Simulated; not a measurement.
# CmSe2: the cost of one run

Program: an electronic-structure code. Level of theory: DFT PBE without U, plane waves, PAW, no spin–orbit coupling unless a run says so. These are calculated values, not measurements.

6 further runs of the same task are left out: 6 set aside as unsound or not needed.

## 1. The starting structure

It takes space group P-3m1 (No. 164, trigonal). Conventional cell: a = 4.254 Å, b = 4.254 Å, c = 7.711 Å, α = 90.00°, β = 90.00°, γ = 120.00°. Around Cm (site symmetry -3m) lie 6 Se at 2.86 Å. Se (site symmetry 3m) is surrounded by 3 Cm at 2.86 Å.

Coordinates:

```cif
data_structure
_symmetry_space_group_name_H-M 'P 1'
_symmetry_Int_Tables_number 1
_cell_length_a 4.2542
_cell_length_b 4.2542
_cell_length_c 7.7110
_cell_angle_alpha 90.000
_cell_angle_beta 90.000
_cell_angle_gamma 120.000
_cell_volume 120.86
loop_
_atom_site_label
_atom_site_type_symbol
_atom_site_fract_x
_atom_site_fract_y
_atom_site_fract_z
_atom_site_occupancy
Cm1 Cm 0.00000 0.00000 0.00000 1
Se1 Se 0.33333 0.66667 0.18880 1
Se2 Se 0.66667 0.33333 0.81120 1
```

Magnetic order typed: ferromagnetic.

An earlier series on this cell reached its lowest free state from «random orbitals: fully mixed, first filling», perhaps among other starts.

## 2. Random orbitals: single harmonics, second filling

input.yaml reads:

```yaml
crystal:
  lattice:
    - [4.2542114988, -2.9e-09, 0.0]
    - [-2.1271057469, 3.6842552325, 0.0]
    - [0.0, 0.0, 7.7110043219]
  atoms:
    - { symbol: Cm, position: [0.0, 0.0, 0.0], spin: 2.0 }
    - { symbol: Se, position: [0.3333333333, 0.6666666667, 0.1888043472] }
    - { symbol: Se, position: [0.6666666667, 0.3333333333, 0.8111956528] }
basis:
  ecutwfc: 420
  ecutrho_ratio: 4
kpoints:
  mp_grid: { grid: [5, 5, 3] }
hamiltonian:
  xc: pbe
  hubbard:
    sites:
      - { site: 0, l: f, u_eff: 0.0, starting_ns: [{ spin: up, occupation_matrix: s0up }, { spin: down, occupation_matrix: s0down }] }
    occupation_matrices:
      s0up:
        matrix:
          - [0.97, 0.0, 0.0, 0.0, 0.0, 0.0, 0.0]
          - [0.0, 0.97, 0.0, 0.0, 0.0, 0.0, 0.0]
          - [0.0, 0.0, 0.97, 0.0, 0.0, 0.0, 0.0]
          - [0.0, 0.0, 0.0, 0.97, 0.0, 0.0, 0.0]
          - [0.0, 0.0, 0.0, 0.0, 0.02, 0.0, 0.0]
          - [0.0, 0.0, 0.0, 0.0, 0.0, 0.02, 0.0]
          - [0.0, 0.0, 0.0, 0.0, 0.0, 0.0, 0.02]
      s0down:
        matrix:
          - [0.97, 0.0, 0.0, 0.0, 0.0, 0.0, 0.0]
          - [0.0, 0.02, 0.0, 0.0, 0.0, 0.0, 0.0]
          - [0.0, 0.0, 0.02, 0.0, 0.0, 0.0, 0.0]
          - [0.0, 0.0, 0.0, 0.02, 0.0, 0.0, 0.0]
          - [0.0, 0.0, 0.0, 0.0, 0.02, 0.0, 0.0]
          - [0.0, 0.0, 0.0, 0.0, 0.0, 0.02, 0.0]
          - [0.0, 0.0, 0.0, 0.0, 0.0, 0.0, 0.97]
    ns_hold: until_converged
scf:
  occupations: { method: gaussian, width: 0.05 }
  lower_state_search: "off"
  max_iter: 150
output:
  forces: true
  stress: true
  eigenvalues: true
  populations: true
  hubbard: { sites: [{ site: 0, l: f }] }
magnetization:
  spin_polarized: true
```

The typed matrices put 0.97 on the chosen orbitals and 0.02 on the others, and are held until the SCF converges, then released.

Started as:

```console
$ dft run input.yaml --threads 2 --pin off --max-ram 3072MiB --backend cpu --events-out ev --progress --plain --runs-dir out
```

Q: Estimate wall time and peak memory on 2 threads of Arm Neoverse N1, shared host.

About 91 s, with a peak of 0.54 GiB.
